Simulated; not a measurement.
# Al: further runs on a relaxed guess

The task, for Al: compute bands, density of states and charges, tighten the relaxation, compute its phonons and get its elastic tensor.

Program: an electronic-structure code. Level of theory: DFT PBE, scalar-relativistic, plane waves, PAW. These are calculated values, not measurements.

1 further run of the same task is left out (set aside as unsound or not needed).

## (1) The system as given

The structure is trigonal, space group P-3m1 (No. 164). Conventional cell: a = 2.871 Å, b = 2.871 Å, c = 11.601 Å, α = 90.00°, β = 90.00°, γ = 120.00°. Around Al (site symmetry 3m) lie 12 Al at 2.84 to 2.87 Å. Al (site symmetry -3m) has 12 Al at 2.84 to 2.87 Å as nearest neighbours. Al (site symmetry 3m) has 12 Al at 2.85 to 2.87 Å as nearest neighbours.

Coordinates:

```cif
data_structure
_symmetry_space_group_name_H-M 'P-3m1'
_symmetry_Int_Tables_number 164
_cell_length_a 2.8712
_cell_length_b 2.8712
_cell_length_c 11.6014
_cell_angle_alpha 90.000
_cell_angle_beta 90.000
_cell_angle_gamma 120.000
_cell_volume 82.83
loop_
_atom_site_label
_atom_site_type_symbol
_atom_site_symmetry_multiplicity
_atom_site_Wyckoff_symbol
_atom_site_fract_x
_atom_site_fract_y
_atom_site_fract_z
_atom_site_occupancy
Al1 Al 2 d 0.66667 0.33333 0.80134 1
Al2 Al 1 a 0.00000 0.00000 0.00000 1
Al3 Al 2 d 0.66667 0.33333 0.39888 1
```

The cell was relaxed beforehand at this level, from a generated guess; it is a trial structure. At a tolerance of 0.05 Å it has space group P-3m1 (No. 164); it has 16.57 Å³/atom, an uncorrected energy of +0.01 eV/atom over the standard state.

## (2) Static run: bands, density of states and charges

The input, input.yaml:

```yaml
crystal:
  lattice:
    - [2.8711973917, 0.0, 0.0]
    - [-1.4355986959, 2.4865298805, 0.0]
    - [0.0, 0.0, 11.6013539535]
  atoms:
    - { symbol: Al, position: [0.6666666667, 0.3333333333, 0.8013350544] }
    - { symbol: Al, position: [0.0, 0.0, 0.0] }
    - { symbol: Al, position: [0.3333333333, 0.6666666667, 0.1986649456] }
    - { symbol: Al, position: [0.6666666667, 0.3333333333, 0.3988832526] }
    - { symbol: Al, position: [0.3333333333, 0.6666666667, 0.6011167474] }
basis:
  ecutwfc: 420
kpoints:
  mp_grid: { grid: [18, 18, 4] }
  band_path:
    path:
      - [[0.0, 0.0, 0.0], [0.5, 0.0, 0.0], [0.33333333, 0.33333333, 0.0], [0.0, 0.0, 0.0], [0.0, 0.0, 0.5], [0.5, 0.0, 0.5], [0.33333333, 0.33333333, 0.5], [0.0, 0.0, 0.5]]
      - [[0.5, 0.0, 0.5], [0.5, 0.0, 0.0]]
      - [[0.33333333, 0.33333333, 0.5], [0.33333333, 0.33333333, 0.0]]
    npoints: 14
hamiltonian:
  xc: pbe
scf:
  occupations: { method: gaussian, width: 0.1 }
  n_extra_bands: 12
output:
  forces: true
  stress: true
  eigenvalues: true
  populations: true
  dos: { projected: true, de: 0.02, nscf_kmesh: { grid: [22, 22, 5] } }
  bader: true
  write_density: true
  write_potential: true
  elf: true
  volumetric_format: npy
```

Started as:

```sh
> dft run input.yaml --threads 1 --pin off --max-ram 2048MiB --backend cpu --events-out ev --progress --plain --runs-dir out
```

Log:

```text
Warning: RAYON_NUM_THREADS=1 ignored (pool sized by the plan → 1); use --threads N
scf.n_extra_bands = 12 over 8 filled bands (N_el = 15.0): the run solves 20 bands
Engine: dft, aarch64-unknown-linux-gnu
Pseudopotentials: kind: paw
Pseudopotential: Al, paw, valence charge 3, recommended cutoff 420 eV (normal), Al.paw
Functional definition: PBE
  parameter kappa = 0.804
  parameter beta = 0.06672455060314922
  exchange = pbe_x(kappa = kappa, mu = beta*pi^2/3)
  correlation = pbe_c(beta = beta)
Crystal: 5 atoms, lattice volume = 82.826 Å³
Basis set: ecut = 420 eV, 1599 PW (Γ), exchange–correlation on 40×40×160 points (8 copies of the dense FFT grid, shifted against one another)
Bands: 20, of which v1, the nominal top of the filled ones, is band 8 counted from 1 (7 counted from 0)
Symmetry: 12 space group operations
Space group: P-3m1 (ITA 164), of the structure as read, at distance tolerance 4.4e-5 Å
k-points: 138 of 1296
Non-local potential: Al, projectors of the file, l = 0: 2, l = 1: 2, l = 2: 1
PAW form: soft (Blöchl's): semilocal exchange-correlation on the pseudo side does not see the compensation charge
PAW one-centre angular grid: Al, 110 points (default); XC on 64 Gauss nodes
Initial density: superposition of atomic densities (neutral atoms: chi_scale 0, normalization atom), corrected by the library's trained network
Initial wavefunctions: pseudopotential atomic-orbital guess
Functional: x = pbe(κ = 0.804, μ = 0.2195149727645171), c = pbe(β = 0.06672455060314922)
SCF iter   1: F=—  HF=-2687.463311 eV  |F-HF|=—  |Δ(HF+E_count)|=         —  Δρ=1.19e-3  dr2=4.88e-3  ethr=1.77e-3  ⟨swp⟩=7.3  Hψ=19459  notcnv=0  defer=140
preconditioner: auto → none  [metal: Δε(μ)=0.013 eV  Ē_g=9.710 eV  σ=0.100 eV  W_gap=0.07  n_scr=6 (ndim 8)  ℏωp=15.8 eV  f_vac=0.000  D(μ)=2.10/eV (n_scr^D=6)  sad-step TF]
SCF iter   2: F=—  HF=-2687.463200 eV  |F-HF|=—  |Δ(HF+E_count)|=   1.11e-4  Δρ=7.82e-4  dr2=3.48e-3  ethr=3.25e-5  ⟨swp⟩=1.0  Hψ=3864  notcnv=0  defer=177
SCF iter   3: F=—  HF=-2687.463318 eV  |F-HF|=—  |Δ(HF+E_count)|=   1.19e-4  Δρ=5.08e-4  dr2=5.84e-3  ethr=2.32e-5  ⟨swp⟩=1.2  Hψ=2041  notcnv=0  defer=177
SCF iter   4: F=—  HF=-2687.463001 eV  |F-HF|=—  |Δ(HF+E_count)|=   3.17e-4  Δρ=1.84e-4  dr2=7.20e-4  ethr=2.32e-5  ⟨swp⟩=1.0  Hψ=1995  notcnv=0  defer=177
SCF iter   5: F=—  HF=-2687.462961 eV  |F-HF|=—  |Δ(HF+E_count)|=   4.07e-5  Δρ=4.94e-5  dr2=4.75e-5  ethr=4.80e-6  ⟨swp⟩=1.0  Hψ=1995  notcnv=0  defer=177
SCF iter   6: F=—  HF=-2687.463056 eV  |F-HF|=—  |Δ(HF+E_count)|=   9.50e-5  Δρ=1.26e-5  dr2=1.72e-6  ethr=3.17e-7  ⟨swp⟩=1.0  Hψ=2030  notcnv=0  defer=177
SCF iter   7: F=-2687.463055 eV  HF=-2687.463055 eV  |F-HF|=1.02e-9  |Δ(HF+E_count)|=   1.79e-7  Δρ=2.19e-6  dr2=4.34e-9  ethr=6.67e-10  ⟨swp⟩=12.5  Hψ=18313  notcnv=0
SCF 1 converged in 7 iterations: F = -2687.463055 eV  dr2 = 4.34e-9
NSCF: frozen V_eff on 129 k-points
NSCF: frozen V_eff on 236 k-points
SCF converged after 7 iterations
Free energy (F): -2687.463055 eV
Harris-Foulkes:  -2687.463055 eV  (|F-HF|=1.02e-9)
Internal energy: -2687.452545 eV  (E = F + TS)
E sigma→0 (E₀):  -2687.457800 eV
Entropy (-TS):   -0.010510 eV (-2.102 meV/atom)
Fermi energy:    7.890060 eV
--- Per-component energies (eV) ---
  E_band       = 52.426854
  E_kinetic    = 113.473590
  E_local      = 49.060275  (includes V_loc(G=0)·N_el)
  E_nonlocal   = 51.700331
  E_hartree    = 0.537767
  E_xc         = -198.531683
  E_vxc        = -144.606461  (∫ρ·V_xc dr)
  E_paw        = -2336.650467  (= ΣΔE_a)
  E_vpaw       = -18.276392  (= ΣTr[D̂ρ^β])
  E_aug_tail   = -0.000011  (compensation charges beyond the density's cutoff)
  E_ewald      = -367.042347
  E_smearing   = -0.010510  (= −TS)
  E_closure    = 0.000000  (closes the sum)
  Σ components = -2687.463055   (vs F -2687.463055, Δ=0.00e0)
--- Forces (eV/Å), atoms counted from 1 ---
  atom   1  Al    -0.00000000    -0.00000000     0.00341381
  atom   2  Al    -0.00000000    -0.00000000     0.00000000
  atom   3  Al     0.00000000     0.00000000    -0.00341381
  atom   4  Al     0.00000000     0.00000000    -0.00010071
  atom   5  Al    -0.00000000    -0.00000000     0.00010071
  max |Σ_I F_I| component: 9.25e-18 eV/Å
--- Stress (GPa, compression-positive) ---
       -0.016195       0.000000       0.000000
        0.000000      -0.016195       0.000000
        0.000000       0.000000      -0.024044
  P = ⅓ Tr σ = -0.0188 GPa (-0.188 kbar)
--- Band table (eV; the first three rows and the last of 138) ---
  k-point 0: bands = ["-3.2001", "-2.1100", "-2.0944", "1.1105", "1.1560", "6.3697", "6.4099", "13.4244", "13.4250", "18.3734", "18.3734", "18.5168", "18.5168", "19.2296", "19.2296", "19.2468", "19.2468", "19.3925", "19.3925", "19.5902"]
  k-point 1: bands = ["-3.1321", "-2.5794", "-1.4901", "0.1298", "2.2605", "4.9016", "7.9933", "11.5199", "15.3995", "18.4270", "18.4270", "18.5654", "18.5654", "18.8717", "18.8717", "19.0848", "19.0848", "19.2881", "19.6919", "19.6919"]
  k-point 2: bands = ["-2.9574", "-2.8906", "-0.7518", "-0.7390", "3.3876", "3.6539", "9.7012", "9.7104", "17.3665", "17.4334", "18.5541", "18.5541", "18.6313", "18.6313", "18.6552", "18.6552", "18.8918", "18.8918", "19.9945", "19.9945"]
  k-point 137: bands = ["4.7382", "4.7382", "4.7757", "4.7757", "4.8126", "4.9466", "6.3714", "6.3714", "6.6247", "7.3193", "7.5379", "7.5379", "10.6759", "10.6759", "11.1522", "11.3277", "11.7265", "11.7265", "16.5065", "16.5065"]
--- Löwdin populations: 5 sites ---
  site symbol       q [e]
     0     Al      2.9468
     1     Al      2.9610
     2     Al      2.9468
     3     Al      2.9636
     4     Al      2.9636
  spilling = 0.014539 (of n_electrons = 15.000000)
--- Bader charges: 5 sites ---
  site symbol  charge [e]  shift [e]
     0     Al      0.0182     0.0000
     1     Al     -0.0207     0.0000
     2     Al      0.0182     0.0000
     3     Al     -0.0078     0.0000
     4     Al     -0.0078     0.0000
  estimated error of the sums over rays = 1.8e-4 e
```

Run time: 51 s. Hardware: 1 thread of Arm Neoverse V1, shared host; peak memory 0.48 GiB.

Per atom:

| atom | Löwdin electrons | Bader charge (e) | Bader volume (Å³) |
| --- | --- | --- | --- |
| Al1 | 2.95 | +0.02 | 16.4 |
| Al2 | 2.96 | -0.02 | 16.6 |
| Al3 | 2.95 | +0.02 | 16.4 |
| Al4 | 2.96 | -0.01 | 16.7 |
| Al5 | 2.96 | -0.01 | 16.7 |

The Löwdin counts miss 0.22 of the 15 electrons, which the atomic orbitals do not span, so they are no charges.

bands.tsv at the labelled points (eV, zero at the Fermi level; the bands nearest the Fermi level):

```
point  band 5  band 6  band 7  band 8  band 9  band 10  band 11  band 12
    Γ   -6.73   -1.52   -1.48    5.53    5.54    10.48    10.48    10.63
    M   -4.17   -3.99   -1.27   -1.17   -0.92    -0.58     3.77     3.97
    K   -2.58   -2.40   -2.15   -2.15   -2.07     0.44     0.66     0.66
    Γ   -6.73   -1.52   -1.48    5.53    5.54    10.48    10.48    10.63
    A   -4.50   -4.24    1.81    1.82    9.48     9.54    10.66    10.66
    L   -3.30   -2.98   -2.72   -2.38    0.90     1.25     1.45     1.69
    H   -3.08   -2.94   -1.52   -1.52   -1.26    -0.57    -0.35    -0.35
    A   -4.50   -4.24    1.81    1.82    9.48     9.54    10.66    10.66
    L   -3.30   -2.98   -2.72   -2.38    0.90     1.25     1.45     1.69
    M   -4.17   -3.99   -1.27   -1.17   -0.92    -0.58     3.77     3.97
    H   -3.08   -2.94   -1.52   -1.52   -1.26    -0.57    -0.35    -0.35
    K   -2.58   -2.40   -2.15   -2.15   -2.07     0.44     0.66     0.66
```

States per cell in windows of 1 eV, from dos.tsv and pdos.tsv (zero at the Fermi level):

| from | to | total | Al 3s | Al 3p |
| --- | --- | --- | --- | --- |
| -8 | -7 | 1.13 | 0.36 | 0.76 |
| -7 | -6 | 1.29 | 0.40 | 0.88 |
| -6 | -5 | 1.49 | 0.46 | 1.02 |
| -5 | -4 | 1.60 | 0.43 | 1.15 |
| -4 | -3 | 1.74 | 0.46 | 1.26 |
| -3 | -2 | 1.71 | 0.47 | 1.21 |
| -2 | -1 | 2.02 | 0.62 | 1.34 |
| -1 | 0 | 1.88 | 0.54 | 1.26 |
| 0 | 1 | 2.15 | 0.64 | 1.37 |
| 1 | 2 | 2.17 | 0.62 | 1.37 |
| 2 | 3 | 2.24 | 0.61 | 1.38 |
| 3 | 4 | 2.46 | 0.61 | 1.53 |
| 4 | 5 | 2.56 | 0.55 | 1.61 |
| 5 | 6 | 2.70 | 0.48 | 1.73 |

A further 2 or so states lie below the table's range.

Density in a lattice plane of the grid's cell (edges 2.87 and 11.60 Å, at 0.333 of the third edge), which holds Al.

Ten even steps from '0' (0.06 e/Å³) to '9' (0.22 e/Å³):
```
888888
767999
979737
989202
878747
767898
888878
989878
888878
767898
878747
989202
878737
767999
888888
989878
999646
797434
898646
989878
```
Columns run along the first of these edges and rows up along the second, over one cell in 6 and 20 even steps from the bottom left corner. Atoms in the plane (fractional): Al at (0.67, 0.80), Al at (0.67, 0.40).

ELF in the same plane.

Values, 12 rows by 6 columns:
```
0.53 0.49 0.53 0.59 0.61 0.59
0.59 0.56 0.59 0.15 0.07 0.15
0.58 0.51 0.58 0.38 0.16 0.38
0.55 0.53 0.55 0.55 0.53 0.55
0.60 0.50 0.60 0.58 0.52 0.58
0.51 0.46 0.51 0.59 0.61 0.59
0.60 0.59 0.60 0.09 0.22 0.09
0.55 0.48 0.55 0.52 0.39 0.52
0.58 0.51 0.58 0.60 0.58 0.60
0.59 0.59 0.59 0.50 0.42 0.50
0.53 0.63 0.53 0.32 0.21 0.32
0.59 0.48 0.59 0.59 0.54 0.59
```
Columns run along the first of these edges and rows up along the second, over one cell in 6 and 12 even steps from the bottom left corner. Atoms in the plane (fractional): Al at (0.67, 0.80), Al at (0.67, 0.40).

Both are smooth fields of the valence electrons: close to the nuclei they are not physical.

Outside the cores ELF peaks at 0.66 beside Al, off the lines to its neighbours, 1.1 Å from Al; 0.64 on the Al–Al line, 1.1 Å from Al.

## (3) Variant: xc revpbe

The input, input.yaml:

```yaml
crystal:
  lattice:
    - [2.8711973917, 0.0, 0.0]
    - [-1.4355986959, 2.4865298805, 0.0]
    - [0.0, 0.0, 11.6013539535]
  atoms:
    - { symbol: Al, position: [0.6666666667, 0.3333333333, 0.8013350544] }
    - { symbol: Al, position: [0.0, 0.0, 0.0] }
    - { symbol: Al, position: [0.3333333333, 0.6666666667, 0.1986649456] }
    - { symbol: Al, position: [0.6666666667, 0.3333333333, 0.3988832526] }
    - { symbol: Al, position: [0.3333333333, 0.6666666667, 0.6011167474] }
basis:
  ecutwfc: 420
kpoints:
  mp_grid: { grid: [18, 18, 4] }
hamiltonian:
  xc: revpbe
scf:
  occupations: { method: gaussian, width: 0.1 }
output:
  forces: true
  eigenvalues: true
  stress: true
```

Started as:

```sh
> dft run input.yaml --threads 1 --pin off --max-ram 2048MiB --backend cpu --events-out ev --progress --plain --runs-dir out
```

Log, cut to the lines that bear on the results:

```text
Warning: RAYON_NUM_THREADS=1 ignored (pool sized by the plan → 1); use --threads N
[...]
[... 2 set-up lines as earlier in the session ...]
Functional definition: revPBE
[...]
Crystal: 5 atoms, lattice volume = 82.826 Å³
Basis set: ecut = 420 eV, 1599 PW (Γ), exchange–correlation on 40×40×160 points (8 copies of the dense FFT grid, shifted against one another)
[...]
  atom   4  Al     0.00000000     0.00000000     0.00202963
  atom   5  Al    -0.00000000    -0.00000000    -0.00202963
[...]
--- Stress (GPa, compression-positive) ---
        1.074837       0.000000       0.000000
        0.000000       1.074837       0.000000
        0.000000       0.000000       1.109013
  P = ⅓ Tr σ = 1.0862 GPa (10.862 kbar)
--- Band table (eV; the first three rows and the last of 138) ---
  k-point 0: bands = ["-3.1256", "-2.0352", "-2.0198", "1.1865", "1.2310", "6.4509", "6.4912", "13.5134", "13.5141", "18.4935", "18.4935", "18.6297", "18.6297"]
[...]
```

Run time: 8.6 s. Hardware: 1 thread of Arm Neoverse V1, shared host; peak memory 0.39 GiB.

| run | ending | energy change | pressure (GPa) | gap (eV) | force (eV/Å) | cycles | time |
| --- | --- | --- | --- | --- | --- | --- | --- |
| step 2 | converged | - | 0.0 | 0.00 | 0.00 | 7 | 51 s |
| variant | converged | not comparable | 1.1 | 0.00 | 0.00 | 9 | 8.6 s |

A change of functional puts the total energy on another scale; the pressure goes from 0.0 to 1.1 GPa. At this fixed cell a higher pressure means that this functional prefers a larger volume than the reference.

[end of part 1 of 4]
